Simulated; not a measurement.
**BCl2HO: molecular dynamics**

Aim: follow the molecule's vibrations and see whether its bonds hold. The start is relaxed first. Runs: 250 steps of 1 fs at constant energy, with velocities drawn for 3000 K; 250 steps of 0.5 fs under a Nosé-Hoover thermostat at 200 K. SMILES of the start: OB(Cl)Cl.

Method: RKS B3LYP-D4/STO-3G.

### Step 1. The starting structure

Bond lengths: B1–Cl2 1.860 Å, B1–O3 1.410 Å, O3–H4 1.010 Å, B1–Cl5 1.860 Å. Angles: Cl2–B1–O3 120.0°, Cl2–B1–Cl5 120.0°, O3–B1–Cl5 120.0°, B1–O3–H4 109.5°.

Coordinates:

```xyz
5

B     0.0000    0.0000    0.0000
Cl    0.0000    0.0000    1.8600
O     1.2211    0.0000   -0.7050
H     1.5209   -0.9519   -0.8599
Cl   -1.6108    0.0000   -0.9300
```

### Step 2. Relaxing the start

Input file input.yaml:

```yaml
crystal:
  periodic: [false, false, false]
  atoms:
    - { symbol: B, position_ang: [0.0, 0.0, 0.0] }
    - { symbol: Cl, position_ang: [0.0, 0.0, 1.86] }
    - { symbol: O, position_ang: [1.2211, 0.0, -0.705] }
    - { symbol: H, position_ang: [1.5209, -0.9519, -0.8599] }
    - { symbol: Cl, position_ang: [-1.6108, 0.0, -0.93] }
basis:
  gaussian: { orbitals: STO-3G }
hamiltonian:
  xc: b3lyp
  dispersion: d4
relax:
  f_tol: 0.02
  max_steps: 40
```

On the command line:

```bash
$ dft run input.yaml --threads 1 --pin off --max-ram 2048MiB --backend cpu --events-out ev --progress --plain --runs-dir out
```

The program printed (excerpt; [...] marks lines left out):

```text
Warning: RAYON_NUM_THREADS=1 ignored (pool sized by the plan → 1); use --threads N
[...]
Functional definition: B3LYP
[...]
384 factors; integrals over basis functions are off by at most 1.6e-5 eV
[...]
mean field -27477.76549628 eV, -1009.7892568900 hartree, gradient 2.7e-5 eV, S^2 0.000000; 0 other end points of the search recorded, 0 dependent functions left out
[...]
reference -27477.76565408 eV, -1009.7892626891 hartree; 24, 24 occupied and 5, 5 virtual orbitals, 384 factors
relax step   1: F+E_penalty+E_count = -27477.95092436 eV  Δ(F+E_penalty+E_count) = +0.000e0 eV  max|allowed force component| = 2.208e0 eV/Å  Δτ_max = 0.0000 Å  (21 SCF iters, accepted)
[...]
relax step   4: F+E_penalty+E_count = -27478.16170141 eV  Δ(F+E_penalty+E_count) = -6.072e-2 eV  max|allowed force component| = 6.813e-1 eV/Å  Δτ_max = 0.0601 Å  (25 SCF iters, accepted)
[...]
relax step   7: F+E_penalty+E_count = -27478.72996440 eV  Δ(F+E_penalty+E_count) = -9.421e-2 eV  max|allowed force component| = 5.739e-1 eV/Å  Δτ_max = 0.0625 Å  (23 SCF iters, accepted)
[...]
relax step  10: F+E_penalty+E_count = -27478.82606320 eV  Δ(F+E_penalty+E_count) = -8.917e-3 eV  max|allowed force component| = 5.135e-2 eV/Å  Δτ_max = 0.0497 Å  (24 SCF iters, accepted)
[...]
relax step  11: F+E_penalty+E_count = -27478.82613721 eV  Δ(F+E_penalty+E_count) = -7.401e-5 eV  max|allowed force component| = 2.352e-2 eV/Å  Δτ_max = 0.0051 Å  (21 SCF iters, accepted)
[...]
relax step  12: F+E_penalty+E_count = -27478.82614759 eV  Δ(F+E_penalty+E_count) = -1.038e-5 eV  max|allowed force component| = 2.188e-3 eV/Å  Δτ_max = 0.0006 Å  (17 SCF iters, accepted)
385 factors; integrals over basis functions are off by at most 3.7e-5 eV
[...]
mean field -27478.63660772 eV, -1009.8212696448 hartree, gradient 2.0e-5 eV, S^2 0.000000; 1 other end points of the search recorded, 0 dependent functions left out
[...]
reference -27478.63676306 eV, -1009.8212753535 hartree; 24, 24 occupied and 5, 5 virtual orbitals, 385 factors
Total energy: -27478.82630293 eV, -1009.8282408152 hartree
Atom 0 at    -0.074227    -0.112087    -0.109596 Å, force    -0.001376     0.000339    -0.002188 eV/Å
Atom 1 at     0.128369    -0.128643     1.685033 Å, force    -0.000035     0.000011     0.000270 eV/Å
Atom 2 at     0.945456    -0.393416    -0.947521 Å, force    -0.000875     0.000239     0.001084 eV/Å
Atom 3 at     1.793717    -0.603035    -0.426957 Å, force     0.001233    -0.000320    -0.000096 eV/Å
Atom 4 at    -1.662115     0.285280    -0.835859 Å, force     0.001053    -0.000270     0.000930 eV/Å
Dipole moment:     0.583894    -0.153348    -0.093288 e Å
```

Wall time 20 s (1 thread of Intel Xeon Platinum 8259CL at 2.50GHz (Skylake/Cascade Lake), shared host); peak memory 0.13 GiB.

Step by step:

```csv
step,energy from step 1 (eV),largest force component (eV/Å)
1,0.0000,2.2075
2,-0.0915,1.3761
3,-0.1501,0.9963
4,-0.2108,0.6813
5,-0.2728,2.8045
6,-0.6848,1.0953
7,-0.7790,0.5739
8,-0.8660,0.2590
9,-0.8662,0.2544
10,-0.8751,0.0514
11,-0.8752,0.0235
12,-0.8752,0.0022
```

Step 1 is the start.

After: Bond lengths: B1–Cl2 1.806 Å, B1–O3 1.349 Å, O3–H4 1.017 Å, B1–Cl5 1.791 Å. Angles: Cl2–B1–O3 122.0°, Cl2–B1–Cl5 120.3°, O3–B1–Cl5 117.7°, B1–O3–H4 110.8°.

### Step 3. Run 1

250 steps of 1 fs at constant energy, with velocities drawn for 3000 K, from the relaxed start.

Input file input.yaml:

```yaml
crystal:
  periodic: [false, false, false]
  atoms:
    - { symbol: B, position_ang: [-0.074227, -0.112087, -0.109596] }
    - { symbol: Cl, position_ang: [0.128369, -0.128643, 1.685033] }
    - { symbol: O, position_ang: [0.945456, -0.393416, -0.947521] }
    - { symbol: H, position_ang: [1.793717, -0.603035, -0.426957] }
    - { symbol: Cl, position_ang: [-1.662115, 0.28528, -0.835859] }
basis:
  gaussian: { orbitals: STO-3G }
hamiltonian:
  xc: b3lyp
  dispersion: d4
md:
  timestep: 1.0
  n_steps: 250
  ensemble: nve
  temperature: 3000.0
  initial_velocities: maxwell_boltzmann
  seed: 899869
```

On the command line:

```bash
$ dft run input.yaml --threads 1 --pin off --max-ram 2048MiB --backend cpu --events-out ev --progress --plain --runs-dir out
```

The program printed (excerpt; [...] marks lines left out):

```text
Warning: RAYON_NUM_THREADS=1 ignored (pool sized by the plan → 1); use --threads N
[...]
Functional definition: B3LYP
[...]
387 factors; integrals over basis functions are off by at most 2.2e-5 eV
[...]
mean field -27478.63659676 eV, -1009.8212692422 hartree, gradient 4.3e-6 eV, S^2 0.000000; 0 other end points of the search recorded, 0 dependent functions left out
[...]
reference -27478.63675269 eV, -1009.8212749724 hartree; 24, 24 occupied and 5, 5 virtual orbitals, 387 factors
md step     0: t =     0.00 fs  T =  3000.0 K  F+E_penalty+E_count = -27478.82613661 eV  E_kin = 1.163340 eV  conserved = -27477.66279662 eV  (21 SCF iters)
[...]
md step    18: t =    18.00 fs  T =   635.9 K  F+E_penalty+E_count = -27477.89649008 eV  E_kin = 0.246596 eV  conserved = -27477.64989396 eV  (24 SCF iters, 7 dispersion substeps)
[...]
md step    36: t =    36.00 fs  T =  2414.3 K  F+E_penalty+E_count = -27478.59543871 eV  E_kin = 0.936220 eV  conserved = -27477.65921823 eV  (24 SCF iters, 7 dispersion substeps)
[...]
md step    54: t =    54.00 fs  T =  1444.3 K  F+E_penalty+E_count = -27478.21567043 eV  E_kin = 0.560074 eV  conserved = -27477.65559661 eV  (26 SCF iters, 7 dispersion substeps)
[...]
md step    70: t =    70.00 fs  T =  2292.4 K  F+E_penalty+E_count = -27478.54706273 eV  E_kin = 0.888955 eV  conserved = -27477.65810793 eV  (26 SCF iters, 7 dispersion substeps)
md step    71: t =    71.00 fs  T =  2166.2 K  F+E_penalty+E_count = -27478.49688785 eV  E_kin = 0.840024 eV  conserved = -27477.65686387 eV  (25 SCF iters, 7 dispersion substeps)
```

### Step 4. The output, continued: dynamics from the start

Output, continued (excerpt; [...] marks lines left out):

```text
md step    72: t =    72.00 fs  T =  1987.9 K  F+E_penalty+E_count = -27478.42630816 eV  E_kin = 0.770879 eV  conserved = -27477.65542923 eV  (26 SCF iters, 7 dispersion substeps)
[...]
md step    94: t =    94.00 fs  T =  1362.4 K  F+E_penalty+E_count = -27478.18242134 eV  E_kin = 0.528318 eV  conserved = -27477.65410358 eV  (26 SCF iters, 7 dispersion substeps)
[...]
md step   116: t =   116.00 fs  T =   648.4 K  F+E_penalty+E_count = -27477.90447909 eV  E_kin = 0.251443 eV  conserved = -27477.65303595 eV  (25 SCF iters, 7 dispersion substeps)
[...]
md step   138: t =   138.00 fs  T =  1549.7 K  F+E_penalty+E_count = -27478.25418980 eV  E_kin = 0.600934 eV  conserved = -27477.65325540 eV  (26 SCF iters, 7 dispersion substeps)
[...]
md step   160: t =   160.00 fs  T =   994.7 K  F+E_penalty+E_count = -27478.04004396 eV  E_kin = 0.385709 eV  conserved = -27477.65433467 eV  (25 SCF iters, 7 dispersion substeps)
md step   161: t =   161.00 fs  T =   953.0 K  F+E_penalty+E_count = -27478.02298145 eV  E_kin = 0.369554 eV  conserved = -27477.65342764 eV  (27 SCF iters, 7 dispersion substeps)
```

### Step 5. More of the same log: dynamics from the start

Output, continued (excerpt; [...] marks lines left out):

```text
md step   162: t =   162.00 fs  T =   977.0 K  F+E_penalty+E_count = -27478.03184639 eV  E_kin = 0.378843 eV  conserved = -27477.65300363 eV  (27 SCF iters, 7 dispersion substeps)
[...]
md step   181: t =   181.00 fs  T =  1856.0 K  F+E_penalty+E_count = -27478.37742698 eV  E_kin = 0.719705 eV  conserved = -27477.65772207 eV  (25 SCF iters, 7 dispersion substeps)
[...]
md step   200: t =   200.00 fs  T =  2204.3 K  F+E_penalty+E_count = -27478.51283147 eV  E_kin = 0.854794 eV  conserved = -27477.65803741 eV  (23 SCF iters, 7 dispersion substeps)
[...]
md step   219: t =   219.00 fs  T =   747.2 K  F+E_penalty+E_count = -27477.94073371 eV  E_kin = 0.289759 eV  conserved = -27477.65097459 eV  (24 SCF iters, 7 dispersion substeps)
[...]
md step   249: t =   249.00 fs  T =  1295.0 K  F+E_penalty+E_count = -27478.15669376 eV  E_kin = 0.502174 eV  conserved = -27477.65451993 eV  (26 SCF iters, 7 dispersion substeps)
[...]
md step   250: t =   250.00 fs  T =   994.4 K  F+E_penalty+E_count = -27478.03875022 eV  E_kin = 0.385626 eV  conserved = -27477.65312434 eV  (22 SCF iters, 7 dispersion substeps)
Total energy: -27478.03890832 eV, -1009.7993045969 hartree
Atom 0 at    -0.014016     0.096390    -0.062312 Å, force     1.686303    -3.196414    -4.178807 eV/Å
Atom 1 at     0.123312    -0.144628     1.639688 Å, force     0.071597     0.386150     2.568465 eV/Å
Atom 2 at     1.033140    -0.468040    -0.888853 Å, force    -3.016076     1.979392     0.326713 eV/Å
Atom 3 at     1.907709    -0.789892    -0.465600 Å, force    -0.666142     0.527496     0.799318 eV/Å
Atom 4 at    -1.718233     0.276684    -0.830311 Å, force     1.924318     0.303376     0.484311 eV/Å
Dipole moment:     0.626234    -0.055945    -0.003732 e Å
```

Wall time 5.4 min (1 thread of Intel Xeon Platinum 8259CL at 2.50GHz (Skylake/Cascade Lake), shared host); peak memory 0.11 GiB.

### Step 6. The trajectory

The trajectory, every 10 steps (energies from step 0):

```csv
time (fs),T (K),potential energy change (meV/atom),total energy change (meV/atom)
0.0,3000,0.0,0.00
10.0,1177,143.0,1.66
20.0,847,168.7,1.76
30.0,1162,144.5,1.94
40.0,1372,128.5,2.21
50.0,856,168.4,2.12
60.0,1293,134.0,1.60
70.0,2292,55.8,0.94
80.0,1520,115.6,0.83
90.0,1816,92.6,0.75
100.0,1917,85.2,1.24
110.0,1943,82.8,0.82
120.0,571,190.5,2.11
130.0,1368,128.8,2.30
140.0,1315,132.7,2.01
150.0,1039,153.7,1.61
160.0,995,157.2,1.69
170.0,2321,53.7,0.96
180.0,1933,83.7,0.88
190.0,1304,132.8,1.28
200.0,2204,62.7,0.95
210.0,958,160.5,2.06
220.0,957,160.4,1.88
230.0,734,177.9,2.13
240.0,2101,71.1,1.31
250.0,994,157.5,1.93
```

time (fs), T (K) and a bar:
```
      0.0       3000 ##############################
     11.0       1469 #############
     22.0       1461 ############
     33.0       2207 #####################
     43.0       1561 ##############
     54.0       1444 ############
     65.0       1432 ############
     76.0       1657 ###############
     87.0       1031 ########
     98.0       1353 ###########
    109.0       1808 ################
    120.0        571 ##
    130.0       1368 ###########
    141.0       1358 ###########
    152.0        364 
    163.0       1084 ########
    174.0       1549 #############
    185.0       1045 ########
    196.0       1051 ########
    207.0       1374 ###########
    217.0        911 ######
    228.0        975 #######
    239.0       2507 ########################
    250.0        994 #######
```

Maxima of the velocity power spectrum (cm⁻¹, relative height; resolution about 270 cm⁻¹): 500 (100), 900 (48), 1470 (84).

### Step 7. Snapshots as a file

Extended XYZ, with forces in eV/Å:

```xyz
5
time_fs=31.0 T=1502 dE=0.5888
B    -0.152   -0.209    0.009    3.273    0.496   -4.372
Cl    0.166   -0.131    1.748   -0.274   -0.231    0.465
O     0.903   -0.342   -0.994   -2.568   -0.161    2.052
H     1.836   -0.686   -0.719   -0.770    0.270    0.810
Cl   -1.659    0.296   -0.905    0.339   -0.375    1.044
5
time_fs=62.0 T=949 dE=0.8062
B     0.060    0.017   -0.062   -6.749    0.633   -1.179
Cl    0.132   -0.148    1.632    0.217    0.372    3.314
O     0.955   -0.443   -0.853    3.943   -0.274   -2.310
H     1.826   -0.416   -0.313    0.149   -0.663   -0.723
Cl   -1.712    0.283   -0.844    2.440   -0.068    0.898
5
time_fs=94.0 T=1362 dE=0.6437
B    -0.096   -0.305   -0.096    3.931    1.402   -2.598
Cl    0.075   -0.103    1.669    0.278   -0.563    0.586
O     1.034   -0.364   -1.012   -3.863   -0.090    1.248
H     1.986   -0.548   -0.703   -0.499   -0.129    1.073
Cl   -1.647    0.304   -0.787    0.153   -0.621   -0.309
5
time_fs=125.0 T=1885 dE=0.4343
B    -0.002    0.102   -0.127   -1.304   -1.634    1.565
Cl    0.103   -0.150    1.708    0.306    0.589   -0.904
O     0.872   -0.418   -0.982    1.753   -0.452   -0.150
H     1.606   -0.917   -0.472    0.131    0.462   -0.296
Cl   -1.620    0.261   -0.836   -0.886    1.034   -0.214
5
time_fs=156.0 T=972 dE=0.7912
B    -0.180   -0.334   -0.212   -0.627    2.123    3.035
Cl    0.189   -0.122    1.722   -0.910   -0.543   -1.960
O     0.975   -0.381   -0.863    0.849   -0.165   -0.705
H     1.631   -0.191   -0.105    0.655   -0.564   -0.388
Cl   -1.699    0.329   -0.889    0.033   -0.853    0.017
5
time_fs=188.0 T=1032 dE=0.7721
B    -0.071    0.163   -0.140    3.995   -4.294    0.540
Cl    0.117   -0.155    1.707   -0.109    0.836   -1.183
O     0.942   -0.443   -0.960   -2.219    1.744    0.925
H     1.615   -0.995   -0.429   -0.027    0.621    0.496
Cl   -1.645    0.262   -0.843   -1.640    1.094   -0.779
5
time_fs=219.0 T=747 dE=0.8854
B     0.029   -0.363   -0.142   -6.754    2.857    4.593
Cl    0.060   -0.095    1.688    0.704   -0.855   -0.704
O     0.918   -0.352   -1.010    5.750   -0.580   -3.822
H     1.895   -0.335   -0.715   -0.360   -0.318   -0.176
Cl   -1.616    0.302   -0.792    0.661   -1.103    0.109
5
time_fs=250.0 T=994 dE=0.7874
B    -0.014    0.096   -0.062    1.686   -3.196   -4.179
Cl    0.123   -0.145    1.640    0.072    0.386    2.568
O     1.033   -0.468   -0.889   -3.016    1.979    0.327
H     1.908   -0.790   -0.466   -0.666    0.527    0.799
Cl   -1.718    0.277   -0.830    1.924    0.303    0.484
```

On run 1: The temperature starts at 3000 K and averages 1528 K in the second half, where it ranges from 335 to 2750 K. About half is expected from a start at a minimum: kinetic energy passes into potential energy until both shares match. The total energy strays from its start by at most 2.66 meV/atom, 2.3 % of the mean kinetic energy, fair for a step of 1 fs. The bonds all hold.

[end of part 1 of 2]
